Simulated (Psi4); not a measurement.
# GaHCl2O (SMILES [OH][Ga]([Cl])[Cl]), step by step, part 3 of 3

Psi4 1.11.

## (5) The doublet anion: a geometry optimisation at UPBE/def2-SVPD (density fitting) (run 11)

calc.py

```python
import psi4

psi4.set_memory('1600 MB')
psi4.set_num_threads(1)
psi4.core.set_output_file('output.dat', False)

geom = psi4.geometry("""
-1 2
O
Ga 1 1.794685
Cl 2 2.144114 1 118.2214
Cl 2 2.15916 1 121.28055 3 179.99707
H 1 0.975074 2 112.32015 3 179.9989
units angstrom
symmetry c1
""")

psi4.set_options({
    'basis': 'def2-SVPD',
    'reference': 'uks',
    'geom_maxiter': 50,
})

result, w = psi4.optimize('pbe', molecule=geom, return_wfn=True)
print(f'total energy {result:.8f} hartree = {result * 27.211386:.5f} eV')
print(geom.to_string(dtype='xyz', units='Angstrom'))
```

Launch:

```console
python calc.py
```

output.dat:

```text
gradient() will perform analytic gradient computation.

   => Loading Basis Set <=

    Name: DEF2-SVPD
    Role: ORBITAL
    Keyword: BASIS

         ---------------------------------------------------------
                                   SCF
                              UKS Reference
                        1 Threads,   1525 MiB Core
         ---------------------------------------------------------

  ==> Geometry <==

    Molecular point group: c1
    Full point group: C1

    Geometry (in Angstrom), charge = -1, multiplicity = 2:

       Center              X                  Y                   Z               Mass
    ------------   -----------------  -----------------  -----------------  -----------------
         O           -0.000021058983     0.004026167544    -2.075509320714    15.994914619570
         GA          -0.000021058983     0.004026167544    -0.280824320714    68.925573500000
         CL          -0.000021058983    -1.885210338804     0.733084091361    34.968852682000
         CL           0.000073305933     1.849320174557     0.840274213928    34.968852682000
         H           -0.000038376481     0.906043930275    -2.445824403979     1.007825032230

  Running in c1 symmetry.

  Rotational constants: A =      0.13623  B =      0.06886  C =      0.04574 [cm^-1]
  Rotational constants: A =   4084.06687  B =   2064.39953  C =   1371.25995 [MHz]
  Nuclear repulsion =  431.496398429667238

  Charge       = -1
  Multiplicity = 2
  Electrons    = 75
  Nalpha       = 38
  Nbeta        = 37

  ==> Algorithm <==

  SCF Algorithm Type is DF.
  DIIS enabled.
  MOM disabled.
  Fractional occupation disabled.
  Guess Type is SAD.
  Energy threshold   = 1.00e-08
  Density threshold  = 1.00e-08
  Integral threshold = 1.00e-12

  ==> Primary Basis <==

  Basis Set: DEF2-SVPD
    Blend: DEF2-SVPD
    Number of shells: 49
    Number of basis functions: 123
    Number of Cartesian functions: 133
    Spherical Harmonics?: true
    Max angular momentum: 2

  ==> DFT Potential <==

   => LibXC <=

    Version 7.1.2

   => Composite Functional: PBE <=

    PBE GGA Exchange-Correlation Functional

    Deriv               =              1
    GGA                 =           TRUE
    Meta                =          FALSE

    Exchange Hybrid     =          FALSE
    MP2 Hybrid          =          FALSE

   => Exchange Functionals <=

    1.0000     XC_GGA_X_PBE

   => Correlation Functionals <=

    1.0000     XC_GGA_C_PBE

   => LibXC Density Thresholds  <==

    XC_GGA_C_PBE:  1.00E-12
    XC_GGA_X_PBE:  1.00E-15

   => Molecular Quadrature <=

    Radial Scheme          =       TREUTLER
    Pruning Scheme         =           NONE
    Nuclear Scheme         =       TREUTLER

    Blocking Scheme        =         OCTREE
    BS radius alpha        =              1
    Pruning alpha          =              1
    Radial Points          =             75
    Spherical Points       =            302
    Total Points           =         109366
    Total Blocks           =            919
    Max Points             =            256
    Max Functions          =            119
    Weights Tolerance      =       1.00E-15

   => Loading Basis Set <=

    Name: (DEF2-SVPD AUX)
    Role: JKFIT
    Keyword: DF_BASIS_SCF

  ==> Integral Setup <==

  DFHelper Memory: AOs need 0.074 GiB; user supplied 0.820 GiB.
  SCF_SUBTYPE=INCORE selected. In-core MEM_DF algorithm will be used.
  Using in-core AOs.

  ==> MemDFJK: Density-Fitted J/K Matrices <==

    J tasked:                   Yes
    K tasked:                    No
    wK tasked:                   No
    Memory [MiB]:               839
    Algorithm:                 Core
    Schwarz Cutoff:           1E-12
    Mask sparsity (%):       3.1463
    Fitting Condition:        1E-10

   => Auxiliary Basis Set <=

  Basis Set: (DEF2-SVPD AUX)
    Blend: DEF2-UNIVERSAL-JKFIT
    Number of shells: 167
    Number of basis functions: 617
    Number of Cartesian functions: 794
    Spherical Harmonics?: true
    Max angular momentum: 5

  Cached 100.0% of DFT collocation blocks in 0.297 [GiB].

  Minimum eigenvalue in the overlap matrix is 3.3061178373E-04.
  Reciprocal condition number of the overlap matrix is 4.9121819460E-05.
    Using symmetric orthogonalization.

  ==> Pre-Iterations <==

  SCF Guess: Superposition of Atomic Densities via on-the-fly atomic UHF (no occupation information).

   -------------------------
    Irrep   Nso     Nmo
   -------------------------
     A        123     123
   -------------------------
    Total     123     123
   -------------------------

  ==> Iterations <==

                           Total Energy        Delta E     RMS |[F,P]|

[... 1 line left out ...]
   @DF-UKS iter   1: -2917.53885012675528   -8.32444e-01   2.29605e-02 ADIIS/DIIS
[... 11 lines left out ...]
   @DF-UKS iter  13: -2919.92638225722840   -3.28828e-09   1.26467e-07 DIIS
[... 66 lines left out ...]
    Nuclear Repulsion Energy =            431.4963984296672379
[... 155 lines left out ...]
	Measures of convergence in internal coordinates in au.
[... 153 lines left out ...]
   @DF-UKS iter   7: -2919.94121464457612   -1.22576e-07   1.58429e-06 DIIS
[... 20 lines left out ...]
    Final Occupation by Irrep:
[... 85 lines left out ...]
    Weights Tolerance      =       1.00E-15
[... 170 lines left out ...]
   @DF-UKS iter   5: -2919.94917006557171   -6.25860e-06   1.37653e-05 DIIS
[... 19 lines left out ...]
   @S   Expected:                5.000000000E-01
[... 44 lines left out ...]
 Dipole Y            :         -0.5027421            0.8650636            0.3623215
[... 212 lines left out ...]
   @DF-UKS iter   3: -2919.95063037382488   -1.08275e-03   9.11065e-05 DIIS
[... 19 lines left out ...]
   @S^2 Expected:                7.500000000E-01
[... 21 lines left out ...]
    Total Energy =                      -2919.9506915542078787
[... 235 lines left out ...]
   @DF-UKS iter   1: -2919.95010415946899   -4.28013e-02   1.05386e-03 ADIIS/DIIS
[... 11 lines left out ...]
   @DF-UKS iter  13: -2919.96098236568196   -4.54747e-12   2.12580e-09 DIIS
[... 29 lines left out ...]
    DFT Exchange-Correlation Energy =    -139.8751593572294496
[... 198 lines left out ...]
    Weights Tolerance      =       1.00E-15
[... 48 lines left out ...]
   @DF-UKS iter  10: -2919.94465900001842   -1.41745e-09   1.03192e-07 DIIS
[... 29 lines left out ...]
    Nuclear Repulsion Energy =            401.0909395322864839
[... 124 lines left out ...]
	Measures of convergence in internal coordinates in au.
[... 122 lines left out ...]
   @DF-UKS iter   7: -2919.95738490436224   -5.99134e-08   9.55053e-07 DIIS
[... 20 lines left out ...]
    Final Occupation by Irrep:
[... 85 lines left out ...]
    Weights Tolerance      =       1.00E-15
[... 170 lines left out ...]
   @DF-UKS iter   5: -2919.95706728590176   -1.18577e-05   3.05170e-05 DIIS
[... 19 lines left out ...]
   @S^2 Observed:                7.513643382E-01
[... 44 lines left out ...]
 Dipole X            :         -2.1561515            2.0174756           -0.1386759
[... 206 lines left out ...]
   @DF-UKS iter   2: -2919.96192539765252    7.14705e-04   3.94519e-04 ADIIS/DIIS
[... 19 lines left out ...]
   @S^2 Expected:                7.500000000E-01
[... 21 lines left out ...]
    Total Energy =                      -2919.9632125066041226
[... 235 lines left out ...]
   @DF-UKS iter   1: -2919.96396982588567   -2.97152e-02   3.48966e-04 ADIIS/DIIS
[... 11 lines left out ...]
  Energy and wave function converged.
[... 29 lines left out ...]
    Empirical Dispersion Energy =           0.0000000000000000
[... 228 lines left out ...]
                           Total Energy        Delta E     RMS |[F,P]|
[... 12 lines left out ...]
  Energy and wave function converged.
[... 29 lines left out ...]
    Empirical Dispersion Energy =           0.0000000000000000
[... 234 lines left out ...]
                           Total Energy        Delta E     RMS |[F,P]|
[... 20 lines left out ...]
   @Spin Contamination Metric:   1.574312011E-03
[... 21 lines left out ...]
    VV10 Nonlocal Energy =                  0.0000000000000000
[... 229 lines left out ...]
   @DF-UKS iter   0: -2919.96609105830748   -2.91997e+03   1.65058e-04
[... 19 lines left out ...]
   @S^2 Expected:                7.500000000E-01
[... 21 lines left out ...]
    Total Energy =                      -2919.9655618554620560
[... 229 lines left out ...]
   @DF-UKS iter   1: -2919.96556673718487    3.63609e-04   2.36731e-05 DIIS
[... 19 lines left out ...]
   @S^2 Observed:                7.515669166E-01
[... 44 lines left out ...]
 Dipole X            :         -2.3927851            2.1171866           -0.2755986
[... 206 lines left out ...]
   @DF-UKS iter   2: -2919.96557323564184   -2.04217e-06   1.36628e-05 DIIS
[... 19 lines left out ...]
   @S   Expected:                5.000000000E-01
[... 44 lines left out ...]
 Dipole Y            :          0.6977498           -0.1588446            0.5389052
[... 206 lines left out ...]
   @DF-UKS iter   3: -2919.96557210398760   -5.31421e-07   2.08800e-05 DIIS
[... 19 lines left out ...]
   @S   Observed:                5.000000000E-01
[... 38 lines left out ...]
    Final Occupation by Irrep:
              A
    DOCC [    37 ]
    SOCC [     1 ]
    NA   [    38 ]
    NB   [    37 ]

  @DF-UKS Final Energy: -2919.96557487668451

   => Energetics <=

    Nuclear Repulsion Energy =            405.9104338543583026
    One-Electron Energy =               -4882.1008673154265125
    Two-Electron Energy =                1696.1381839533046332
    DFT Exchange-Correlation Energy =    -139.9133253689209937
    Empirical Dispersion Energy =           0.0000000000000000
    VV10 Nonlocal Energy =                  0.0000000000000000
    Total Energy =                      -2919.9655748766845136

  UHF NO Occupations:
  HONO-2 :   36  A 1.9998962
  HONO-1 :   37  A 1.9994975
  HONO-0 :   38  A 1.0000000
  LUNO+0 :   39  A 0.0005025
  LUNO+1 :   40  A 0.0001038
  LUNO+2 :   41  A 0.0000872
  LUNO+3 :   42  A 0.0000238

Computation Completed

Properties will be evaluated at   0.000000,   0.000000,   0.000000 [a0]

Properties computed using the SCF density matrix

 Multipole Moments:

 ------------------------------------------------------------------------------------
     Multipole            Electronic (a.u.)      Nuclear  (a.u.)        Total (a.u.)
 ------------------------------------------------------------------------------------

 L = 1.  Multiply by 2.5417464519 to convert [e a0] to [Debye]
 Dipole X            :         -2.4220834            2.1553424           -0.2667410
 Dipole Y            :          0.7058860           -0.1750197            0.5308663
 Dipole Z            :          2.5180819           -2.5778842           -0.0598023
 Magnitude           :                                                    0.5971148

 ------------------------------------------------------------------------------------

	total time  =         10 seconds =       0.17 minutes

         ------------------------------------------------------------
                                   SCF GRAD
         ------------------------------------------------------------

  ==> Geometry <==

    Molecular point group: c1
    Full point group: C1

    Geometry (in Angstrom), charge = -1, multiplicity = 2:

       Center              X                  Y                   Z               Mass
    ------------   -----------------  -----------------  -----------------  -----------------
         O           -0.454700085112     0.245865833251    -1.977726306251    15.994914619570
         GA          -0.454700085112     0.245865833251    -0.088367799356    68.925573500000
         CL          -0.454700085112    -1.960140925432     0.666857848170    34.968852682000
         CL           1.553152264274     1.336569872907     0.476500535126    34.968852682000
         H            0.200174373423     0.919323961284    -2.240037841026     1.007825032230

  Nuclear repulsion =  405.910433854358303

   => Molecular Quadrature <=

    Radial Scheme          =       TREUTLER
    Pruning Scheme         =           NONE
    Nuclear Scheme         =       TREUTLER

    Blocking Scheme        =         OCTREE
    BS radius alpha        =              1
    Pruning alpha          =              1
    Radial Points          =             75
    Spherical Points       =            302
    Total Points           =         109524
    Total Blocks           =            901
    Max Points             =            256
    Max Functions          =            116
    Weights Tolerance      =       1.00E-15

  -Total Gradient:
     Atom            X                  Y                   Z
    ------   -----------------  -----------------  -----------------
       1        0.000030257914     0.000051003775     0.000068254040
       2        0.000187335844     0.000146936731    -0.000020068920
       3       -0.000012735774     0.000023343321     0.000004307819
       4        0.000101200038    -0.000016303548    -0.000106318593
       5       -0.000004858753     0.000065147423     0.000012587942

	total time  =          3 seconds =       0.05 minutes

    			-----------------------------------------

    			 OPTKING 3.0: for geometry optimizations

    			        with contributions from

    			-----------------------------------------

	                            ===> Fragment 1 <==

	 Z (Atomic Numbers)          Masses                          Geom
	       8.000000            15.994915         -0.85925863  0.46461909 -3.73736107
	      31.000000            68.925573         -0.85925863  0.46461909 -0.16699094
	      17.000000            34.968853         -0.85925863 -3.70412952  1.26017870
	      17.000000            34.968853          2.93503241  2.52575101  0.90045551
	       1.000000             1.007825          0.37827474  1.73727051 -4.23305803

	 - Coordinate -           - BOHR/RAD -       - ANG/DEG -
	 R(1,2)           =         3.570370           1.889359
	 R(1,5)           =         1.843053           0.975302
	 R(2,3)           =         4.406277           2.331701
[... 6 lines of this table left out ...]
	 D(4,2,1,5)       =        -0.301765         -17.289868

	        --- Internal Coordinate Step in ANG or DEG, aJ/ANG or AJ/DEG ---
	-------------------------------------------------------------------------------
	           Coordinate      Previous         Force          Change          New
	           ----------      --------        ------          ------        ------
	               R(1,2)       1.88936        0.00063        0.00020       1.88956
	               R(1,5)       0.97530        0.00013        0.00000       0.97530
	               R(2,3)       2.33170       -0.00038        0.00003       2.33173
[... 6 lines of this table left out ...]
	           D(4,2,1,5)     -17.28987       -0.00000        0.46361     -16.82625
	-------------------------------------------------------------------------------

	                                 ==> Convergence Check <==

	Measures of convergence in internal coordinates in au.

	Criteria marked as inactive (o), active & met (*), and active & unmet ( ).

	----------------------------------------------------------------------------------------------
	   Step    Total Energy     Delta E     Max Force     RMS Force      Max Disp      RMS Disp
	----------------------------------------------------------------------------------------------
	  Convergence Criteria     1.00e-06 *    3.00e-04 *             o    1.20e-03 *             o
	----------------------------------------------------------------------------------------------
	    16   -2919.96557488   -3.74e-07 *    1.11e-04 *    5.90e-05 o    9.99e-03      4.18e-03 o  ~
	----------------------------------------------------------------------------------------------

Next Geometry in Ang
	Fragment 1 (Ang)

	    O  -0.4569097591   0.2489451284  -1.9779380105
	   Ga  -0.4566839750   0.2456887940  -0.0883829515
	   Cl  -0.4527175377  -1.9601090182   0.6675311597
	   Cl   1.5521007798   1.3355339418   0.4752815626
	    H   0.2034368744   0.9174257293  -2.2392653236

    Final optimized geometry and variables:
    Molecular point group: c1
    Full point group: C1

    Geometry (in Angstrom), charge = -1, multiplicity = 2:

    O
    GA            1    1.889359
    CL            2    2.331701      1  108.898622
    CL            2    2.353759      1  103.885691      3  118.511661
    H             1    0.975302      2  105.602045      3 -135.801528

[set-up sections that repeat, and orbital energies of the middle runs, are left out above]
```

The script printed:

```text
Some dependencies such as QCElemental have not yet finished migration to pydantic v2. If issues are encountered please downgrade pydantic or upgrade QCElemental as appropriate
	Change in internal coordinate of 6.30e-01 exceeds limit of 5.00e-01.
	Skipping Hessian update for step 1.
	Change in internal coordinate of 6.81e-01 exceeds limit of 5.00e-01.
	Skipping Hessian update for step 4.
	Change in internal coordinate of 7.24e-01 exceeds limit of 5.00e-01.
	Skipping Hessian update for step 3.
	Change in internal coordinate of 7.27e-01 exceeds limit of 5.00e-01.
	Skipping Hessian update for step 2.
	Change in internal coordinate of 7.28e-01 exceeds limit of 5.00e-01.
	Skipping Hessian update for step 1.
	Energy has increased in a minimization.
	Energy ratio indicates iffy step.
	Intrafrag trust radius decreased to   0.25.
	Change in internal coordinate of 6.43e-01 exceeds limit of 5.00e-01.
	Skipping Hessian update for step 4.
	Change in internal coordinate of 6.86e-01 exceeds limit of 5.00e-01.
	Skipping Hessian update for step 3.
	Change in internal coordinate of 6.90e-01 exceeds limit of 5.00e-01.
	Skipping Hessian update for step 2.
	Change in internal coordinate of 6.90e-01 exceeds limit of 5.00e-01.
	Skipping Hessian update for step 1.
	Change in internal coordinate of 5.95e-01 exceeds limit of 5.00e-01.
	Skipping Hessian update for step 4.
	Change in internal coordinate of 6.38e-01 exceeds limit of 5.00e-01.
	Skipping Hessian update for step 3.
	Change in internal coordinate of 6.42e-01 exceeds limit of 5.00e-01.
	Skipping Hessian update for step 2.
	Change in internal coordinate of 6.42e-01 exceeds limit of 5.00e-01.
	Skipping Hessian update for step 1.
	Energy has increased in a minimization.
	Energy ratio indicates iffy step.
	Intrafrag trust radius decreased to  0.188.
	Energy ratio indicates iffy step.
	Intrafrag trust radius decreased to   0.25.
Optimizer: Optimization complete!
total energy -2919.96557488 hartree = -79456.31036 eV
5
-1 2 Cl2GaHO
O                    -0.454700085112     0.245865833251    -1.977726306251
Ga                   -0.454700085112     0.245865833251    -0.088367799356
Cl                   -0.454700085112    -1.960140925432     0.666857848170
Cl                    1.553152264274     1.336569872907     0.476500535126
H                     0.200174373423     0.919323961284    -2.240037841026
```

It took 4.3 min on 1 thread of AMD EPYC 7R43 (Zen 3), shared host; peak memory 0.71 GiB.

Steps, from the record of the run:

| step | energy from the first frame kept (eV) | largest force (eV/Å) |
| --- | --- | --- |
| 0 | 0.0000 | 2.2378 |
| 1 | -0.4036 | 1.2834 |
| 2 | -0.6201 | 0.4574 |
| 3 | -0.6615 | 0.2656 |
| 4 | -0.9415 | 0.6090 |
| 5 | -0.4973 | 1.9424 |
| 6 | -0.8436 | 1.4413 |
| 7 | -0.8351 | 1.7976 |
| 8 | -1.0022 | 0.7782 |
| 9 | -1.0599 | 0.2097 |
| 10 | -1.0641 | 0.0793 |
| 11 | -1.0656 | 0.0294 |
| 12 | -1.0661 | 0.0251 |
| 13 | -1.0664 | 0.0218 |
| 14 | -1.0665 | 0.0236 |
| 15 | -1.0665 | 0.0123 |

After the run. Bond lengths: O1–Ga2 1.889 Å, Ga2–Cl3 2.332 Å, Ga2–Cl4 2.354 Å, O1–H5 0.975 Å. Angles: O1–Ga2–Cl3 108.9°, O1–Ga2–Cl4 103.9°, Cl3–Ga2–Cl4 111.1°, Ga2–O1–H5 105.6°.

## (6) All runs side by side

| run | level | task | iteration cap | level shift | partner | energy (Eh) | wall time |
| --- | --- | --- | --- | --- | --- | --- | --- |
| 1 | PBE/def2-SVPD (density fitting) | optimise | – | – | base | -2919.902675 | 48 s |
| 2 | UPBE/def2-SVPD (density fitting) | energy | – | – | cation | not converged | 68 s |
| 3 | UPBE/def2-SVPD (density fitting) | energy | 150 | 0.3 | cation | not converged | 1.9 min |
| 4 | UPBE/def2-SVPD (density fitting) | energy | 100 | – | cation | not converged | 2.1 min |
| 5 | UPBE/def2-SVPD (density fitting) | energy | 150 | – | cation | not converged | 2.2 min |
| 6 | UPBE/def2-SVPD (density fitting) | optimise | – | – | cation | not converged | 88 s |
| 7 | UPBE/def2-SVPD (density fitting) | optimise | 150 | 0.3 | cation | not converged | 2.1 min |
| 8 | UPBE/def2-SVPD (density fitting) | optimise | 100 | – | cation | not converged | 1.7 min |
| 9 | UPBE/def2-SVPD (density fitting) | optimise | 150 | – | cation | not converged | 2.1 min |
| 10 | UPBE/def2-SVPD (density fitting) | energy | – | – | anion | -2919.926382 | 16 s |
| 11 | UPBE/def2-SVPD (density fitting) | optimise | – | – | anion | -2919.965575 | 4.3 min |

## (7) Summary of results

The summary covers parts 1 to 3.

```
                                                              quantity           value
                        doublet anion, run 11: total energy at the end  -2919.96557 Eh
             doublet anion, run 11: HOMO energy (highest over α and β)        -0.20 eV
              doublet anion, run 11: LUMO energy (lowest over α and β)         0.78 eV
                                           doublet anion, run 11: ⟨S²⟩           0.752
adiabatic electron affinity (to the doublet anion, no zero-point term)        1.712 eV
```

**Reading.** The adiabatic electron affinity (to the doublet anion, no zero-point term) is 1.71 eV (165 kJ/mol). In run 10 the HOMO lies above zero, so the outermost electron may be held by the basis alone. All runs together took 20 min, the longest 4.3 min. 8 of the 11 runs did not end normally.
